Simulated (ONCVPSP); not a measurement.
**Cu: generating and testing an ONCV potential**

Do these settings give a usable potential? It is generated, then checked for transferability, scattering, ghosts and hardness.

Method: ONCVPSP 4.0.1.1 (patched build), PBE, scalar-relativistic.

**1. The atom and the settings**

The settings as typed:

```json
{
  "element": "copper (Cu, Z = 29)",
  "type": "optimised norm-conserving Vanderbilt (ONCV)",
  "frozen core": "[Ne]",
  "valence charge": "19",
  "reference configuration": "3s2 3p6 3d10 4s1",
  "partial waves": "3s+4s: rc 1.35 bohr, ncon 4, nbas 9, qcut 11 1/bohr, 2 projectors; 3p: rc 0.95 bohr, ncon 3, nbas 7, qcut 12.2 1/bohr, 1 projector; 3d: rc 1.30 bohr, ncon 3, nbas 7, qcut 12.5 1/bohr, 1 projector",
  "local potential": "polynomial inside 0.75 bohr (lpopt 5, dvloc0 4 Ha)",
  "core correction": "Teter function, fcfact 4.75, rcfact 2.02"
}
```

The nodes and maxima of the atom's own shells, from an earlier all-electron run, set the scale for the radii.

All-electron outer shells of the reference configuration (PBE, scalar-relativistic, ld1.x):

```csv
shell,level (eV),outermost node (bohr),outermost maximum (bohr)
2p,-916.98,–,0.16
3s,-114.70,0.29,0.61
3p,-72.14,0.26,0.62
3d,-5.04,–,0.60
4s,-4.61,0.89,2.27
4p,-0.70,0.97,3.65
```

**2. The generation run**

Cu.dat

```
# ATOM AND REFERENCE CONFIGURATION
# atsym  z   nc   nv     iexc    psfile
  Cu 29.00    3    4        4      upf
#
#   n    l    f
    1    0    2.00
    2    0    2.00
    2    1    6.00
    3    0    2.00
    3    1    6.00
    3    2   10.00
    4    0    1.00
#
# PSEUDOPOTENTIAL AND OPTIMIZATION
# lmax
    2
#
#   l,   rc,      ep,       ncon, nbas, qcut
    0    1.35    0.00    4    9   11.00
    1    0.95    0.00    3    7   12.20
    2    1.30    0.00    3    7   12.50
#
# LOCAL POTENTIAL
# lloc, lpopt,  rc(5),   dvloc0
    4    5    0.75    4.00
#
# VANDERBILT-KLEINMAN-BYLANDER PROJECTORs
# l, nproj, debl
    0    2    2.50
    1    1    1.40
    2    1    1.40
#
# MODEL CORE CHARGE
# icmod, fcfact, rcfact
    3    4.75    2.02
#
# LOG DERIVATIVE ANALYSIS
# epsh1, epsh2, depsh
   -6.00    5.00    0.04
#
# OUTPUT GRID
# rlmax, drl
    6.00    0.01
#
# TEST CONFIGURATIONS
# ncnf
    4
# nvcnf
#   n    l    f
    4
    3    0    2.00
    3    1    6.00
    3    2   10.00
    4    0    0.00
#
    4
    3    0    2.00
    3    1    6.00
    3    2    9.00
    4    0    0.00
#
    4
    3    0    2.00
    3    1    6.00
    3    2    8.00
    4    0    0.00
#
    4
    3    0    2.00
    3    1    6.00
    3    2    7.00
    4    0    0.00
#
```

Launch:

```bash
oncvpsp.x < Cu.dat > Cu.out
```

What the program wrote to Cu.out (without the consistency checks and plot data):

```text
ONCVPSP  (Optimized Norm-Conservinng Vanderbilt PSeudopotential)
scalar-relativistic version 4.0.1.1, modified

#   n    l    f        energy (Ha)
    1    0    2.00    -3.2527452E+02
    2    0    2.00    -3.9045224E+01
    2    1    6.00    -3.3698282E+01
    3    0    2.00    -4.2152924E+00
    3    1    6.00    -2.6512387E+00
    3    2   10.00    -1.8516466E-01
    4    0    1.00    -1.6941097E-01

Reference configufation results
  iterations    31
  all-electron total energy (Ha)   -1.65484922D+03

Begin loop to  construct optimized pseudo wave functions
and semi-local pseudopoentials for all angular momenta

Calculating optimized projector #   1

 for l=   0

    Fraction of norm inside rc  0.975684
    Optimizing pswf for qcut=  10.99 a_B^-1,  ecut=  60.43 Ha
    Residual kinetic energy error=  1.53D-08 Ha

    Energy error per electron        Cutoff
         Ha          eV             Ha
         0.01000     0.27211       13.03
         0.00100     0.02721       31.64
         0.00010     0.00272       40.57
         0.00001     0.00027       47.11

Calculating optimized projector #   2

 for l=   0

    Fraction of norm inside rc  0.048643
    Optimizing pswf for qcut=  10.99 a_B^-1,  ecut=  60.43 Ha
    Residual kinetic energy error=  2.77D-08 Ha

    Energy error per electron        Cutoff
         Ha          eV             Ha
         0.01000     0.27211        8.77
         0.00100     0.02721       24.70
         0.00010     0.00272       37.51
         0.00001     0.00027       45.86

Calculating optimized projector #   1

 for l=   1

    Fraction of norm inside rc  0.776135
    Optimizing pswf for qcut=  12.21 a_B^-1,  ecut=  74.53 Ha
    Residual kinetic energy error=  8.37D-07 Ha

    Energy error per electron        Cutoff
         Ha          eV             Ha
         0.01000     0.27211       36.08
         0.00100     0.02721       45.53
         0.00010     0.00272       53.64
         0.00001     0.00027       60.41

Calculating optimized projector #   1

 for l=   2

    Fraction of norm inside rc  0.749616
    Optimizing pswf for qcut=  12.49 a_B^-1,  ecut=  77.96 Ha
    Residual kinetic energy error=  9.64D-06 Ha

    Energy error per electron        Cutoff
         Ha          eV             Ha
         0.01000     0.27211       49.99
         0.00100     0.02721       58.97
         0.00010     0.00272       66.51
         0.00001     0.00027       77.60

Construct Vanderbilt / Kleinmman-Bylander projectors

B matrix Hermiticity error, ll=   0
   1   2    4.1661E-04

  Orthonormal projector coefficients  1.4404E+01  2.3567E+00

Model core correction analysis
  based on d2Exc/dn_idn_j

d2excae - all-electron derivatives

   -4.338144D-02   -4.014180D-02   -2.757816D-02   -1.541291D-03
   -4.014198D-02   -3.848482D-02   -2.725529D-02   -1.864240D-03
   -2.757852D-02   -2.725551D-02   -2.460790D-02   -7.274296D-03
   -1.541147D-03   -1.863896D-03   -7.272240D-03   -3.482237D-02

d2excps - pseudofunction derivatives with no core correction

   -5.511929D-02   -4.194919D-02   -2.776614D-02   -2.281657D-03
   -4.195136D-02   -3.972985D-02   -2.906743D-02   -2.000609D-03
   -2.776653D-02   -2.906760D-02   -2.575341D-02   -7.171475D-03
   -2.281948D-03   -2.000273D-03   -7.169418D-03   -3.485473D-02

rms 2nd derivative error    3.112216E-03

rmatch, rhocmatch    0.3606   65.9465

Teter function model core charge with specified parameters

d2excps - pseudofunction derivatives with core correction

   -3.186226D-02   -3.022347D-02   -2.272549D-02   -1.221605D-03
   -3.022344D-02   -3.050456D-02   -2.436633D-02   -1.513870D-03
   -2.272549D-02   -2.436636D-02   -2.302296D-02   -6.980424D-03
   -1.221438D-03   -1.513511D-03   -6.978365D-03   -3.480382D-02

rms 2nd derivative error    5.362228E-03

Pseudoatom total energy -194.873433

Diagnostic tests using Vanderbilt-Kleinman-Bylander pseudopotentials
  1 or more projectors used as specified by nproj input data

   l    rcore       rmatch      e in        delta e   norm test  slope test

   0   1.3525947   1.3936624  -4.2152924   0.0000077   1.0002449   1.0002165
   0   1.3525947   1.3936624  -0.1694110   0.0000032   1.0000315   1.0000238

   1   0.9503571   0.9792120  -2.6512387  -0.0000286   0.9999895   1.0000295

   2   1.3049077   1.3445275  -0.1851647  -0.0000166   0.9999956   0.9999823

 Testing for bound ghosts
   n   l    E NL Schr. Eq   E Basis Diag.   E Cutoff

   1   0       -4.215285       -4.215283    191.93
   2   0       -0.169408       -0.050833    191.93

   2   1       -2.651267       -2.650612    171.39

   3   2       -0.185181       -0.178873    108.16

 Testing for highly-localized positive-energy ghosts
       l    <radius>/rc     E Basis Diag.   E Cutoff

Test configuration 0

   n   l     f        eae           eps        diff
   1   0  2.0000 -325.27451999
   2   0  2.0000  -39.04522397
   2   1  6.0000  -33.69828223
   3   0  2.0000   -4.21529237   -4.21528463    7.74D-06
   3   1  6.0000   -2.65123870   -2.65126725   -2.86D-05
   3   2 10.0000   -0.18516466   -0.18518124   -1.66D-05
   4   0  1.0000   -0.16941097   -0.16940776    3.21D-06

    Total energies and differences
      AE_ref= -1.65484922D+03  AE_tst= -1.65484922D+03  dif=  0.00D+00
      PS_ref= -1.94873433D+02  PS_tst= -1.94873433D+02  dif= -1.01D-11
      PSP excitation error=  1.01D-11

Test configuration 1

   n   l     f        eae           eps        diff
   1   0  2.0000 -325.59186900
   2   0  2.0000  -39.35290449
   2   1  6.0000  -34.00678728
   3   0  2.0000   -4.53200588   -4.53164177    3.64D-04
   3   1  6.0000   -2.96913099   -2.96853376    5.97D-04
   3   2 10.0000   -0.50194273   -0.50197592   -3.32D-05

    Total energies and differences
      AE_ref= -1.65484922D+03  AE_tst= -1.65454971D+03  dif=  3.00D-01
      PS_ref= -1.94873433D+02  PS_tst= -1.94574049D+02  dif=  2.99D-01
      PSP excitation error=  1.29D-04

Test configuration 2

   n   l     f        eae           eps        diff
   1   0  2.0000 -326.21755518
   2   0  2.0000  -39.99094519
   2   1  6.0000  -34.64342349
   3   0  2.0000   -5.15541721   -5.15766484   -2.25D-03
   3   1  6.0000   -3.58743895   -3.58927083   -1.83D-03
   3   2  9.0000   -1.08881248   -1.08963653   -8.24D-04

    Total energies and differences
      AE_ref= -1.65484922D+03  AE_tst= -1.65376575D+03  dif=  1.08D+00
      PS_ref= -1.94873433D+02  PS_tst= -1.93789578D+02  dif=  1.08D+00
      PSP excitation error= -3.87D-04

Test configuration 3

psatom: WARNING lschvkbb convergence error n,l,iter=   3   2   3
ea(ii),et,emin,emax -1.851812E-01 -2.036994E-01 -2.036994E-01 -2.036994E-01
run_config: WARNING for fully non-local PS atom, stg. 1
 WARNING no output for configuration 4

Test configuration 4

psatom: WARNING lschvkbb convergence error n,l,iter=   3   2   3
ea(ii),et,emin,emax -1.851812E-01 -2.036994E-01 -2.036994E-01 -2.036994E-01
run_config: WARNING for fully non-local PS atom, stg. 1
 WARNING no output for configuration 5
```

Wall time 2.3 s (1 thread of Neoverse-V2, shared host).

All-electron and pseudo partial waves u(r) = r·R(r), from the program's wave files:

```csv
r (bohr),3s AE,3s PS,3p AE,3p PS
0.068,-0.0047,0.2080,-0.4671,0.0421
0.135,-0.6527,0.4075,-0.6469,0.1589
0.202,-0.6003,0.5958,-0.3818,0.3330
0.270,-0.1430,0.7696,0.0686,0.5420
0.338,0.3890,0.9198,0.5084,0.7546
0.405,0.8218,1.0392,0.8478,0.9416
0.473,1.1176,1.1269,1.0774,1.0889
0.540,1.2735,1.1776,1.2005,1.1817
0.608,1.3235,1.1926,1.2438,1.2216
0.675,1.2969,1.1736,1.2281,1.2130
0.742,1.2226,1.1254,1.1744,1.1670
0.810,1.1197,1.0528,1.0962,1.0940
0.878,1.0046,0.9636,1.0059,1.0056
0.945,0.8893,0.8667,0.9126,0.9126
1.013,0.7765,0.7657,0.8186,0.8186
1.080,0.6732,0.6688,0.7300,0.7300
1.148,0.5781,0.5767,0.6459,0.6460
1.215,0.4947,0.4943,0.5699,0.5699
1.283,0.4202,0.4201,0.4999,0.4999
1.350,0.3565,0.3564,0.4379,0.4379
1.418,0.3007,0.3006,0.3819,0.3819
1.485,0.2535,0.2534,0.3330,0.3330
1.553,0.2126,0.2126,0.2892,0.2892
1.620,0.1785,0.1785,0.2513,0.2513
1.688,0.1492,0.1491,0.2176,0.2176
1.755,0.1248,0.1248,0.1886,0.1886
```

Densities times 4π (e/bohr³); a dash where the program caps the true core:

```
r (bohr)  pseudo valence  true core  model core
   0.068           21.55          –       304.7
   0.202           37.86          –       245.2
   0.338           62.29      97.63       156.2
   0.473           73.81      8.971       77.64
   0.608            62.5     0.7678       28.81
   0.742           40.58    0.06552       7.435
   0.878           22.17   0.005415       1.065
   1.013           11.61   0.000462     0.04225
   1.148           6.323  4.001e-05    0.003833
   1.283           3.662  3.524e-06     0.00442
   1.418           2.232  3.554e-07   0.0001547
   1.553           1.426          0   0.0002556
   1.688          0.9524          0   0.0001532
```

**3. Transferability, from the output's test configurations**

2 tests gave no usable energy difference (3s2 3p6 3d8 4s0; 3s2 3p6 3d7 4s0).

Energies count from the reference configuration 3s2 3p6 3d10 4s1; the error is all-electron less pseudo.

```csv
valence configuration,charge,ΔE all-electron (eV),error AE − PS (meV)
3s2 3p6 3d10 4s0,+1,8.150,+3.5
3s2 3p6 3d9 4s0,+2,29.483,-11
```

**4. Logarithmic derivatives**

Taken from the files of the generation run. The phase is arctan(r·R′/R) of the radial function R, unwrapped, with energies in Ha. A pole is an energy at which the radial function vanishes at the test radius. The pseudo phase is shifted by a multiple of π to meet the all-electron one at the reference energy. Levels narrower than the energy grid can be missing from the poles. The last column is the largest difference on the grid between −0.5 and +0.5 Ha.

| channel | radius (bohr) | reference (Ha) | poles AE | poles PS | window around the reference with phases within 0.05 rad (Ha) | largest difference near zero (rad) |
| --- | --- | --- | --- | --- | --- | --- |
| s | 1.37 | -0.17 | -3.90 | -3.90 | the whole range | 0.000 |
| p | 0.96 | -2.65 | 0.15 | 0.12 | the whole range | 0.002 |
| d | 1.32 | -0.19 | 0.62 | 0.64 | below 2.0 | 0.006 |

Phases (rad) along the scan:

```csv
E (Ha),d AE,d PS,s AE,s PS
-5.96,1.296,1.297,1.168,1.168
-5.40,1.278,1.279,1.043,1.043
-4.84,1.256,1.258,0.536,0.536
-4.28,1.229,1.231,-1.265,-1.265
-3.72,1.194,1.197,-1.639,-1.639
-3.16,1.146,1.149,-1.760,-1.760
-2.60,1.075,1.080,-1.839,-1.839
-2.04,0.956,0.964,-1.912,-1.912
-1.48,0.715,0.728,-1.994,-1.994
-0.92,0.085,0.100,-2.103,-2.103
-0.36,-0.922,-0.921,-2.263,-2.263
0.20,-1.400,-1.397,-2.522,-2.522
0.76,-1.615,-1.605,-2.944,-2.944
1.32,-1.760,-1.738,-3.478,-3.479
1.88,-1.898,-1.853,-3.903,-3.904
2.44,-2.072,-1.982,-4.163,-4.164
3.00,-2.349,-2.154,-4.320,-4.322
3.56,-2.842,-2.422,-4.422,-4.424
4.12,-3.501,-2.859,-4.493,-4.495
4.68,-3.969,-3.415,-4.546,-4.548
```

**5. Convergence and ghost test**

Read off the output, the cutoffs (Ha) at which the residual kinetic energy of the hardest occupied pseudo-wave falls to 1 and 0.1 mHa per electron: 59 Ha and 67 Ha.

The program's own ghost test: no bound ghost flagged; no localised positive-energy state flagged.

Cutoff (Ha) at which the first wave of each channel reaches a given error (Ha per electron):

```
  error     s     p     d
1.0e-02  13.0  36.1  50.0
3.2e-03  25.2  41.3  54.8
1.0e-03  31.6  45.5  59.0
3.2e-04  36.6  49.9  62.6
1.0e-04  40.6  53.6  66.5
3.2e-05  44.0  57.3  70.2
1.0e-05  47.1  60.4  77.6
```

**6. What came out**

```
                                                quantity                                            value
  cutoffs for 1 and 0.1 mHa per electron, occupied waves                                  59 Ha and 67 Ha
                                            bound ghosts                                       none found
                                          GHOST(+) flags                               none at low energy
                            largest test error (AE − PS)  -11 meV, for 3s2 3p6 3d9 4s0 (2 tests unsolved)
largest phase difference near zero energy, channels read                                        0.006 rad
 rms error of d²Exc/dn², without and with the model core                                3.11 and 5.36 mHa
```

In words: By total energies transferability is good where solved: the largest error is 11 meV on 29.5 eV, for 3s2 3p6 3d9 4s0. Of the tests 2 gave no usable energy difference, which is a warning in itself. By its cutoff, 59 Ha for the looser tolerance, it is hard. At the looser tolerance the 3d wave is the slowest; 3p needs 46 Ha. It is free of bound ghosts as far as tested. Near zero energy the phases of the channels with partial waves agree within 0.006 rad.
